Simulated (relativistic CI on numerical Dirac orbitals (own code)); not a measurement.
**Fl XXXV (Fl³⁴⁺): levels and lines**

The task is the spectrum of Fl³⁴⁺: levels, purity of their labels, lifetimes and lines; runs with one setting changed show what the result hangs on.

The numbers are computed with relativistic CI on numerical Dirac orbitals (own code) version 4 (Dirac-Coulomb-Breit CI, KLI orbitals optimised for each configuration, model QED (radiative potential, 1s self-energy scaled to tabulated hydrogen-like ionisation energies)), except any that are marked as measured or tabulated.

### Step 1. The atom as given

* ion: Fl³⁴⁺ (Fl XXXV)
* nuclear charge: 114
* electrons: 80
* isotope: A = 290
* first configuration typed: [Xe] 4f14 5d10 5f 6s

The outer shells:

first configuration typed
```
[Xe] core
4f [↑↓][↑↓][↑↓][↑↓][↑↓][↑↓][↑↓]
5d [↑↓][↑↓][↑↓][↑↓][↑↓]
5f [↑ ][  ][  ][  ][  ][  ][  ]
6s [↑ ]
```

### Step 2. The main run

Input settings:

```ini
atom Fl  Z=114  charge=34  electrons=80
nucleus A=290  rms_radius_fm=6.1036
hamiltonian dirac-coulomb  breit=on  qed=on  c_scale=1
orbitals kli  potential=per-configuration
slater_scale 1
correlation none
mixing on
configurations
  [Xe] 4f14 5d10 5f 6s
  [Xe] 4f14 5d10 5f2
  [Xe] 4f14 5d10 6s2
  [Xe] 4f14 5d10 5f 6p
  [Xe] 4f14 5d10 5g 6s
  [Xe] 4f14 5d9 5f2 6s
  [Xe] 4f14 5d10 6s 6p
  [Xe] 4f14 5d10 5f 6d
  [Xe] 4f14 5d10 6p2
  [Xe] 4f14 5d10 5f 5g
  [Xe] 4f14 5d10 5f 6f
  [Xe] 4f14 5d9 5f 6s2
  [Xe] 4f14 5d10 5g 6p
  [Xe] 4f14 5d10 6s 6d
  [Xe] 4f14 5d9 5f 5g 6s
  [Xe] 4f14 5d10 5f 6g
  [Xe] 4f14 5d10 6p 6d
  [Xe] 4f14 5d10 5g2
  [Xe] 4f14 5d10 5g 6d
  [Xe] 4f14 5d10 5f 7s
  [Xe] 4f14 5d10 6s 7s
  [Xe] 4f14 5d9 5f 6s 6p
  [Xe] 4f14 5d10 6p 6f
  [Xe] 4f14 5d10 6s 6f
  [Xe] 4f14 5d10 6d2
end
```

The run is started by

```console
$ python run_levels.py task.json out
```

The settings of every run stand in task.json; they run in order.

Results of the run (chosen fields of its result record, rounded):

```text
{
  "status": "converged",
  "levels [i, E_cm, J2, conf, term, w_term, jj, w_jj, g, tau_s, breit_cm, qed_cm]": [
    [0, 0, 8, "5d10 5f2", "3H", 0.796, "5f5/2^2", 0.9963, 0.8418, "-", 0, 0],
    [1, 18222.965, 4, "5d10 5f2", "3F", 0.6897, "5f5/2^2", 0.9761, 0.7852, 174.3, 211.6, 7.194],
    [2, 67160.081, 0, "5d10 5f2", "3P", 0.7346, "5f5/2^2", 0.9674, "-", 0.3314, 381.8, 35.86],
    [3, 79021.316, 10, "5d10 5f2", "3H", 0.9997, "5f5/2 5f7/2", 0.9997, 1.03, 9.653e-05, -2301, 273],
    [4, 88366.991, 8, "5d10 5f2", "1G", 0.4357, "5f5/2 5f7/2", 0.9961, 1.06, 0.0002897, -2211, 273.4],
    [5, 89248.122, 6, "5d10 5f2", "3F", 0.9994, "5f5/2 5f7/2", 0.9994, 1.08, 0.0001493, -2026, 273.6],
    [6, 114152.29, 12, "5d10 5f2", "1I", 0.5978, "5f5/2 5f7/2", 0.9128, 1.064, 0.002542, -2826, 297.2],
    [7, 114397.8, 4, "5d10 5f2", "3P", 0.5016, "5f5/2 5f7/2", 0.9655, 1.169, 0.0001637, -1963, 271.1],
    [8, 127158.77, 2, "5d10 5f2", "3P", 0.9989, "5f5/2 5f7/2", 0.9989, 1.498, 0.000251, -1715, 274.6],
    [9, 172023.17, 8, "5d10 5f2", "3F", 0.5892, "5f7/2^2", 0.9992, 1.138, 7.551e-05, -4382, 547.8],
    [10, 172735.98, 12, "5d10 5f2", "3H", 0.5978, "5f7/2^2", 0.9128, 1.096, 7.984e-05, -4478, 523.7],
    [11, 200166.79, 4, "5d10 5f2", "1D", 0.4673, "5f7/2^2", 0.9864, 1.202, 7.034e-05, -4127, 544.8],
    [12, 215447.15, 4, "5d10 5f 6s", "3F*", 0.9967, "5f5/2 6s", 0.9967, 0.6623, 3.078e-06, 6971, 7859],
    [13, 221176.8, 6, "5d10 5f 6s", "3F*", 0.6611, "5f5/2 6s", 0.9874, 1.052, 1.465e-06, 6876, 7852],
    [14, 249413.33, 0, "5d10 5f2", "1S", 0.7232, "5f7/2^2", 0.9583, "-", 3.84e-05, -3516, 708.4],
    [15, 297556.76, 8, "5d10 5f 6s", "3F*", 0.9965, "5f7/2 6s", 0.9965, 1.247, 1.224e-06, 4621, 8137],
    [16, 308667.89, 6, "5d10 5f 6s", "1F*", 0.6609, "5f7/2 6s", 0.9875, 1.025, 4.399e-07, 4681, 8117],
    [17, 446141.52, 0, "5d10 6s2", "1S", 0.9763, "closed", 0.9763, "-", 0.0005281, 1.382e+04, 1.555e+04],
    [18, 656260.08, 6, "5d10 5f 6p", "3G", 0.7214, "5f5/2 6p1/2", 0.9937, 0.8235, 4.244e-11, 1.263e+04, 2723],
    [19, 670550.08, 4, "5d10 5f 6p", "3F", 0.4626, "5f5/2 6p1/2", 0.9927, 0.8779, 4.037e-11, 1.276e+04, 2720],
    [20, 745060.56, 6, "5d10 5f 6p", "3D", 0.523, "5f7/2 6p1/2", 0.9933, 1.195, 4.161e-11, 1.046e+04, 2999],
    [21, 750975.31, 8, "5d10 5f 6p", "3G", 0.4173, "5f7/2 6p1/2", 0.9932, 1.083, 3.957e-11, 1.031e+04, 2999],
    [22, 858395.82, 0, "5d10 6s 6p", "3P*", 0.9993, "6s 6p1/2", 0.9993, "-", 1.203e-07, 1.996e+04, 1.07e+04],
    [23, 888879.71, 2, "5d10 6s 6p", "3P*", 0.7048, "6s 6p1/2", 0.9934, 1.348, 8.993e-11, 1.985e+04, 1.07e+04],
    [24, 1344392.2, 0, "5d10 6p2", "3P", 0.6738, "6p1/2^2", 0.9842, "-", 1.87e-11, 2.545e+04, 5501],
    [25, 1486607.8, 6, "5d10 5f 6p", "3F", 0.4627, "5f5/2 6p3/2", 0.9858, 0.9849, 2.204e-12, 4135, 2553],
    [26, 1498099.9, 4, "5d10 5f 6p", "3F", 0.4882, "5f5/2 6p3/2", 0.9858, 0.8963, 2.181e-12, 4175, 2554],
    [27, 1505999.2, 8, "5d10 5f 6p", "3G", 0.5544, "5f5/2 6p3/2", 0.9698, 1.047, 2.158e-12, 4036, 2565],
    [28, 1512139.2, 2, "5d10 5f 6p", "3D", 0.9862, "5f5/2 6p3/2", 0.9862, 0.4944, 2.139e-12, 4245, 2555],
    [29, 1575833.1, 8, "5d10 5f 6p", "3F", 0.641, "5f7/2 6p3/2", 0.9703, 1.161, 2.179e-12, 1869, 2830],
    [30, 1576496.3, 6, "5d10 5f 6p", "3D", 0.4279, "5f7/2 6p3/2", 0.9849, 1.15, 2.219e-12, 1862, 2831],
    [31, 1583324.1, 10, "5d10 5f 6p", "3G", 0.9866, "5f7/2 6p3/2", 0.9866, 1.197, 2.121e-12, 1763, 2835],
    [32, 1601060.2, 4, "5d10 5f 6p", "1D", 0.564, "5f7/2 6p3/2", 0.9853, 1.048, 2.18e-12, 1949, 2833],
    [33, 1716213.9, 4, "5d10 6s 6p", "3P*", 0.9986, "6s 6p3/2", 0.9986, 1.498, 3.948e-09, 1.135e+04, 1.049e+04],
    [34, 1757107.3, 2, "5d10 6s 6p", "1P*", 0.6827, "6s 6p3/2", 0.975, 1.146, 1.646e-12, 1.12e+04, 1.053e+04],
    [35, 1844629.5, 12, "5d10 5f 5g", "3K*", 0.861, "5f5/2 5g7/2", 0.9972, 0.8751, 2.069e-11, -3646, 489.7],
    [36, 1857559.4, 8, "5d10 5f 5g", "3H*", 0.7501, "5f5/2 5g7/2", 0.9875, 0.8516, 1.193e-12, -3471, 491.9],
    [37, 1875379.8, 2, "5d9 5f2 6s", "5F", 0.889, "5d5/2^5 5f5/2^2 6s", 0.9061, 0.06702, 1.883e-09, 3559, 7273],
    [38, 1876570.6, 4, "5d9 5f2 6s", "5F", 0.5473, "5d5/2^5 5f5/2^2 6s", 0.9376, 0.8526, 3.436e-09, 3694, 7264],
    [39, 1880845.3, 12, "5d10 5f 5g", "1I*", 0.5739, "5f5/2 5g9/2", 0.8013, 1.019, 1.62e-12, -4807, 608.2],
    [40, 1882174, 6, "5d9 5f2 6s", "5F", 0.3347, "5d5/2^5 5f5/2^2 6s", 0.9419, 1.12, 2.862e-09, 3647, 7263],
    [41, 1885190.1, 14, "5d10 5f 5g", "3K*", 0.9568, "5f5/2 5g9/2", 0.6875, 1.016, 7.938e-12, -5099, 631.2],
    [42, 1888210.1, 10, "5d10 5f 5g", "3H*", 0.8787, "5f5/2 5g9/2", 0.7914, 1.032, 1.089e-12, -4696, 605.6],
    [43, 1896738.7, 4, "5d10 5f 5g", "3F*", 0.6711, "5f5/2 5g7/2", 0.9412, 0.7853, 7.322e-13, -3377, 502],
    [44, 1900093.4, 8, "5d9 5f2 6s", "5G", 0.2994, "5d5/2^5 5f5/2^2 6s", 0.9125, 1.126, 9.553e-10, 3268, 7272],
    "... 355 more rows left out ..."
  ],
  "lines, the strongest and those to the lowest levels [upper, lower, type, S_au, A_per_s, branching]": [
    [3, 0, "M1", 8.561, 1.036e+04, 0.9999],
    [46, 0, "E2", 0.09367, 5.236e+07, 0.06327],
    [47, 0, "E2", 0.05933, 2.404e+07, 0.02197],
    [49, 0, "E2", 0.1588, 3.553e+07, 0.9963],
    [53, 0, "E2", 0.03939, 1.66e+07, 0.04197],
    [54, 0, "E2", 0.09699, 3.216e+07, 0.07412],
    [54, 1, "E2", 0.04454, 1.409e+07, 0.03246],
    [55, 0, "E2", 0.1142, 2.69e+07, 0.9892],
    [57, 0, "E2", 0.17, 4.741e+07, 0.2061],
    [60, 0, "E2", 0.02808, 9.692e+06, 0.06403],
    [63, 1, "E2", 0.05614, 3.35e+07, 0.05787],
    [65, 0, "E2", 0.0401, 1.821e+07, 0.08538],
    [65, 1, "E2", 0.08174, 3.541e+07, 0.1661],
    [67, 1, "E2", 0.04753, 4.895e+07, 0.03641],
    [68, 0, "E2", 0.04813, 1.425e+07, 0.08838],
    [72, 1, "E2", 0.01807, 5.682e+07, 0.6733],
    [74, 0, "E2", 0.04246, 1.56e+07, 0.05924],
    [74, 1, "E2", 0.1309, 4.59e+07, 0.1743],
    [76, 0, "E2", 0.0003692, 9.747e+04, 0.1205],
    [100, 0, "E2", 0.002514, 7.158e+05, 0.03538],
    [104, 1, "E2", 0.002381, 8.552e+06, 0.2822],
    [106, 2, "E2", 0.02214, 1.416e+07, 0.02064],
    [108, 0, "E2", 0.003056, 8.939e+05, 0.04407],
    [307, 13, "E1", 4.433, 1.205e+13, 0.999],
    [347, 15, "E1", 5.342, 1.256e+13, 1],
    [349, 16, "E1", 3.781, 1.083e+13, 0.8752],
    [351, 15, "E1", 4.416, 1.307e+13, 0.8909],
    [355, 16, "E1", 3.749, 1.425e+13, 0.9947]
  ],
  "n_levels_all": 1213,
  "total_energy [Ha]": -49063.226913,
  "configurations [conf, odd, states, E_av_cm, breit_Ha, qed_Ha, corr_Ha]": [
    ["5d10 5f 6s", 1, 28, 280401, 85.47, 60.75, "-"],
    ["5d10 5f2", 0, 91, 110802, 85.44, 60.71, "-"],
    ["5d10 6s2", 0, 1, 476398, 85.51, 60.78, "-"],
    ["5d10 5f 6p", 0, 84, 1.28157e+06, 85.47, 60.72, "-"],
    ["5d10 6s 5g", 0, 36, 2.13648e+06, 85.46, 60.75, "-"],
    ["5d9 5f2 6s", 0, 1820, 2.18585e+06, 85.44, 60.75, "-"],
    ["5d10 6s 6p", 1, 12, 1.45679e+06, 85.51, 60.76, "-"],
    ["5d10 5f 6d", 1, 140, 2.29918e+06, 85.45, 60.72, "-"],
    ["5d10 6p2", 0, 15, 2.48061e+06, 85.51, 60.74, "-"],
    ["5d10 5f 5g", 1, 252, 1.95951e+06, 85.42, 60.72, "-"],
    ["5d10 5f 6f", 0, 196, 3.17797e+06, 85.43, 60.72, "-"],
    ["5d9 5f 6s2", 1, 140, 2.37884e+06, 85.48, 60.78, "-"],
    ["5d10 5g 6p", 1, 108, 3.13789e+06, 85.46, 60.73, "-"],
    ["5d10 6s 6d", 0, 20, 2.49398e+06, 85.49, 60.75, "-"],
    "... 11 more rows left out ..."
  ],
  "radial 5d10 5f 6s [Ha, bohr]": {"<r^-3>(5f)": 53.957, "<r^1>(5f)": 0.55875, "<r^2>(5f)": 0.3543, "<r^4>(5f)": 0.18103, "<r^6>(5f)": 0.1211, "zeta(5f)": 0.10732, "<r^1>(6s)": 0.73987, "<r^2>(6s)": 0.6079, "<r^4>(6s)": 0.48947, "G3(5f,6s)": 0.28642},
  "radial 5d10 5f2 [Ha, bohr]": {"<r^-3>(5f)": 53.608, "<r^1>(5f)": 0.56004, "<r^2>(5f)": 0.35584, "<r^4>(5f)": 0.18243, "<r^6>(5f)": 0.12233, "F2(5f,5f)": 0.83127, "F4(5f,5f)": 0.56822, "F6(5f,5f)": 0.42948, "zeta(5f)": 0.10626}
}
```

It took 3.7 s on 1 thread of AMD EPYC 7B13 (Zen 3), shared host.

The lowest levels, by name:

```csv
level,energy (cm⁻¹),LS purity (%),jj purity (%),radiative lifetime (s)
5f2 [5f5/2^2] J=4,0.0,80,100,-
5f2 [5f5/2^2] J=2,18223.0,69,98,1.7e+02
5f2 [5f5/2^2] J=0,67160,73,97,0.33
5f2 3H5,79021,100,100,9.7e-05
5f2 [5f5/2 5f7/2] J=4,88367,44,100,0.00029
5f2 3F3,89248,100,100,0.00015
5f2 [5f5/2 5f7/2] J=6,114152,60,91,0.0025
5f2 [5f5/2 5f7/2] J=2,114398,50,97,0.00016
5f2 3P1,127159,100,100,0.00025
5f2 [5f7/2^2] J=4,172023,59,100,7.6e-05
5f2 [5f7/2^2] J=6,172736,60,91,8e-05
5f2 [5f7/2^2] J=2,200167,47,99,7e-05
5f 6s 3F°2,215447,100,100,3.1e-06
5f 6s [5f5/2 6s] J=3°,221177,66,99,1.5e-06
```

Where the configurations lie:

```csv
configuration,levels among the lowest 60,parity,lowest (eV),highest (eV)
5f2,13,even,0.00,30.92
5f 6s,4,odd,26.71,38.27
6s2,1,even,55.31,55.31
5f 6p,12,even,81.37,198.51
6s 6p,4,odd,106.43,217.85
6p2,1,even,166.68,166.68
5f 5g,10,odd,228.70,240.96
5d9 5f2 6s,15,even,232.52,240.38
```

The strongest allowed lines among the lowest 400 of 1213 levels, ranked by gA:

```csv
upper,lower,wavelength (nm),A (1/s)
5d9 5f2 6s 3G5 (xi),5f 6s 3F°4,4.279,1.26e+13
5d9 5f2 6s 3F4 (xii),5f 6s 3F°4,4.237,1.31e+13
5d9 5f2 6s 3G4 + 1G (v),5f 6s [5f5/2 6s] J=3°,4.359,1.21e+13
5d9 5f2 6s 1F3 (iv),5f 6s [5f7/2 6s] J=3°,4.239,1.43e+13
5d9 5f2 6s [5d3/2^3 5d5/2^6 5f5/2 5f7/2 6s] J=4 (vii),5f 6s [5f7/2 6s] J=3°,4.284,1.08e+13
5d9 5f2 6s 3F3 (x),5f 6s [5f5/2 6s] J=3°,4.210,1.34e+13
5d9 5f2 6s 3D3 (ix),5f 6s 3F°4,4.256,1.15e+13
5d9 5f2 6s 3G3 (xi),5f 6s 3F°2,4.364,1.13e+13
5d9 5f2 6s 3F2 (xi),5f 6s 3F°2,4.209,1.36e+13
5d9 5f2 6s 1D2 (iv),5f 6s [5f7/2 6s] J=3°,4.252,1.18e+13
```

(Continued in part 2 of 2.)
